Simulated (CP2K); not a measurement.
# PM3 run of Si2NH4Cl3 (SMILES Cl[SiH2]N[SiH](Cl)Cl)

What is the energy change on altering one bond length of Si2NH4Cl3 at PM3? The job is set up through an ASE script.

The calculation is run with CP2K 2026.2.

2 further runs of the same task are left out: 2 set aside as unsound or not needed.

### 1 The system as given

Si2NH4Cl3 has 10 atoms, charge 0, and is taken as a singlet. SMILES: `Cl[SiH2]N[SiH](Cl)Cl`. Geometry: a rough force-field guess. This is one conformer, not always the lowest.

Bond lengths: Cl1–Si2 2.064 Å, Si2–N3 1.710 Å, N3–Si4 1.650 Å, Si4–Cl5 2.029 Å, Si4–Cl6 2.064 Å, Si2–H7 1.485 Å, Si2–H8 1.464 Å, N3–H9 0.972 Å, Si4–H10 1.467 Å. Some angles: Cl1–Si2–N3 107.8°, Si2–N3–Si4 111.5°, N3–Si4–Cl5 110.4°, N3–Si4–Cl6 109.2°, Cl5–Si4–Cl6 106.0°, Cl1–Si2–H7 110.1°, Cl1–Si2–H8 105.6°, N3–Si2–H7 112.9°, N3–Si2–H8 107.9°, Si2–N3–H9 109.8°.

### 2 Energy and gradient at PM3

molecule.xyz

```xyz
10

Cl    -1.209700    -2.358000    -0.544200
Si     0.364300    -1.364100     0.348400
N     -0.196500     0.178800     0.826300
Si     0.021900     1.298900    -0.365700
Cl    -1.543900     1.273000    -1.656400
Cl     0.041500     3.186200     0.469700
H      1.519000    -1.296600    -0.583700
H      0.674200    -2.125000     1.559600
H     -1.118900     0.114500     1.127200
H      1.273400     1.152800    -1.117900
```

run.py

```python
import numpy as np
from ase.io import read
from ase.calculators.cp2k import CP2K

atoms = read("molecule.xyz")
atoms.set_cell([13.1, 15.5, 13.2])
atoms.center()
inp = """
&FORCE_EVAL
    METHOD QS
    &DFT
        &QS
            METHOD PM3
            EPS_DEFAULT 1.0E-10
            &SE
                &COULOMB
                    CUTOFF [angstrom] 50
                    RC_RANGE [angstrom] 0
                &END COULOMB
                &EXCHANGE
                    CUTOFF [angstrom] 50
                    RC_RANGE [angstrom] 0
                &END EXCHANGE
            &END SE
        &END QS
        &POISSON
            PERIODIC NONE
            POISSON_SOLVER ANALYTIC
        &END POISSON
        &SCF
            SCF_GUESS ATOMIC
            EPS_SCF 1.0E-07
            MAX_SCF 30
            &OT
                MINIMIZER DIIS
                PRECONDITIONER FULL_ALL
            &END OT
            &OUTER_SCF
                EPS_SCF 1.0E-07
                MAX_SCF 5
            &END OUTER_SCF
        &END SCF
        &PRINT
            &MOMENTS
                PERIODIC F
                REFERENCE COM
                MAX_MOMENT 1
            &END MOMENTS
            &MO_CUBES
                NLUMO 1
                NHOMO -1
                WRITE_CUBE F
            &END MO_CUBES
            &HIRSHFELD OFF
            &END HIRSHFELD
        &END PRINT
    &END DFT
    &SUBSYS
    &END SUBSYS
&END FORCE_EVAL
"""
calc = CP2K(command="cp2k.psmp -s", label="calc", inp=inp, basis_set=None, basis_set_file=None, potential_file=None, pseudo_potential=None, xc=None, cutoff=None, max_scf=None, charge=None, uks=False,
            force_eval_method=None, print_level="LOW", poisson_solver=None, stress_tensor=False)
atoms.calc = calc
print("E / eV:", round(atoms.get_potential_energy(), 6))
forces = atoms.get_forces()
print(np.array2string(forces, precision=5, suppress_small=True))
print("largest force / (eV/A): %.4f" % np.linalg.norm(forces, axis=1).max())
```

Command:

```bash
$ OMP_NUM_THREADS=1 python run.py
```

The log of the run:

```text
E / eV: -1324.223617
[[-0.27532 -0.2475  -0.22556]
 [ 1.06188 -1.78596 -0.14733]
 [-0.61353 -0.85853  1.7486 ]
 [ 0.95118  2.84862 -2.29624]
 [-0.49311  0.10137 -0.39534]
 [-0.06102  0.26025  0.14292]
 [ 0.12371 -0.04079 -0.08199]
 [ 0.22102 -0.37517  0.27589]
 [-1.27028  0.16932  1.19275]
 [ 0.35547 -0.0716  -0.2137 ]]
largest force / (eV/A): 3.7805
```

calc.out:

```text
CP2K| version string:                                       CP2K version 2026.2
 CP2K| Input file name                                                  calc.inp

[... 16 lines left out ...]
 *** WARNING in qs_kind_types.F:2264 :: Information provided in the input ***
[... 8 lines left out ...]
 *** WARNING in qs_kind_types.F:2264 :: Information provided in the input ***
[... 86 lines left out ...]
  Heat of formation [kcal/mol]:                              -139.35732023136961
[... 22 lines left out ...]
  *** SCF run converged in     9 steps ***
[... 11 lines left out ...]
  outer SCF iter =    2 RMS gradient =   0.76E-07 energy =        -48.6643245973
[... 3 lines left out ...]
 SE_DIPOLE| Moment [a.u.]          -1.20110489       0.64530460      -0.58334588
[... 3 lines left out ...]
 *** WARNING in qs_scf_post_se.F:140 :: Printing of MO cube files not ***
[... 28 lines left out ...]
 -------------------------------------------------------------------------------
```

Run time: 1.7 s. Hardware: 1 thread of Arm Neoverse N1, shared host; peak memory 0.14 GiB.

### 3 The distorted shape at the same level

Edit molecule.xyz of step 2 so:

```diff
@@ -2,3 +2,3 @@
 
-Cl    -1.209700    -2.358000    -0.544200
+Cl    -2.783665    -3.351878    -1.436780
 Si     0.364300    -1.364100     0.348400
```

run.py

```python
import numpy as np
from ase.io import read
from ase.calculators.cp2k import CP2K

atoms = read("molecule.xyz")
atoms.set_cell([14.3, 16.5, 13.2])
atoms.center()
inp = """
&FORCE_EVAL
   METHOD QS
   &DFT
      &QS
         METHOD PM3
         EPS_DEFAULT 1.0E-10
         &SE
            &COULOMB
               CUTOFF [angstrom] 50
               RC_RANGE [angstrom] 0
            &END COULOMB
            &EXCHANGE
               CUTOFF [angstrom] 50
               RC_RANGE [angstrom] 0
            &END EXCHANGE
         &END SE
      &END QS
      &POISSON
         PERIODIC NONE
         POISSON_SOLVER ANALYTIC
      &END POISSON
      &SCF
         SCF_GUESS ATOMIC
         EPS_SCF 1.0E-07
         MAX_SCF 30
         &OT
            MINIMIZER DIIS
            PRECONDITIONER FULL_ALL
         &END OT
         &OUTER_SCF
            EPS_SCF 1.0E-07
            MAX_SCF 5
         &END OUTER_SCF
      &END SCF
      &PRINT
         &MOMENTS
            PERIODIC F
            REFERENCE COM
            MAX_MOMENT 1
         &END MOMENTS
         &MO_CUBES
            NLUMO 1
            NHOMO -1
            WRITE_CUBE F
         &END MO_CUBES
         &HIRSHFELD OFF
         &END HIRSHFELD
      &END PRINT
   &END DFT
   &SUBSYS
   &END SUBSYS
&END FORCE_EVAL
"""
calc = CP2K(command="cp2k.psmp -s", label="calc", inp=inp, basis_set=None, basis_set_file=None, potential_file=None, pseudo_potential=None, xc=None, cutoff=None, max_scf=None, charge=None, uks=False,
            force_eval_method=None, print_level="LOW", poisson_solver=None, stress_tensor=False)
atoms.calc = calc
e = atoms.get_potential_energy()
f = atoms.get_forces()
print(f"energy = {e:.6f} eV")
print("forces (eV/angstrom):")
for s, v in zip(atoms.get_chemical_symbols(), f):
    print(f"{s:2s} {v[0]:10.5f} {v[1]:10.5f} {v[2]:10.5f}")
```

Command:

```bash
$ OMP_NUM_THREADS=1 python run.py
```

The log of the run:

```text
energy = -1319.638040 eV
forces (eV/angstrom):
Cl    0.78577    0.49733    0.46256
Si    0.78234   -0.80303    0.18884
N    -0.66159   -2.43736    1.21699
Si    0.83573    3.33673   -2.82230
Cl   -0.35928    0.03593   -0.24580
Cl   -0.03479    0.14848    0.15720
H    -0.15291   -0.18193   -0.25455
H    -0.26905   -0.65710    0.01547
H    -1.25643    0.20029    1.40772
H     0.33022   -0.13934   -0.12614
```

calc.out:

```text
CP2K| version string:                                       CP2K version 2026.2
 CP2K| Input file name                                                  calc.inp

[... 16 lines left out ...]
 *** WARNING in qs_kind_types.F:2264 :: Information provided in the input ***
[... 8 lines left out ...]
 *** WARNING in qs_kind_types.F:2264 :: Information provided in the input ***
[... 86 lines left out ...]
  Heat of formation [kcal/mol]:                               -33.42759769404969
[... 22 lines left out ...]
  *** SCF run converged in    18 steps ***
[... 11 lines left out ...]
  outer SCF iter =    2 RMS gradient =   0.77E-07 energy =        -48.4958077629
[... 3 lines left out ...]
 SE_DIPOLE| Moment [a.u.]          -3.67064915      -1.68462565      -2.10566319
[... 3 lines left out ...]
 *** WARNING in qs_scf_post_se.F:140 :: Printing of MO cube files not ***
[... 28 lines left out ...]
 -------------------------------------------------------------------------------
```

It took 1.7 s on 1 thread of Arm Neoverse N1, shared host; peak memory 0.14 GiB.

### 4 What came out

Level: PM3.

```
                                                           quantity            value
                                          first shape: total energy     -48.66432 Eh
                                         first shape: dipole moment           3.77 D
                                     first shape: heat of formation  -139.4 kcal/mol
                                      distorted shape: total energy     -48.49581 Eh
                                     distorted shape: dipole moment          11.58 D
                                 distorted shape: heat of formation   -33.7 kcal/mol
energy change with the Cl1–Si2 bond stretched from 2.064 to 4.129 Å         4.586 eV
```

One bond (distorted shape) is far stretched, which a spin-restricted single reference describes badly. With the Cl1–Si2 bond stretched from 2.064 to 4.129 Å the energy rises by 4.59 eV (442 kJ/mol). The first shape isn't relaxed at this level, so the change isn't measured from a minimum. A restricted reference can't describe the breaking bond well at this length.
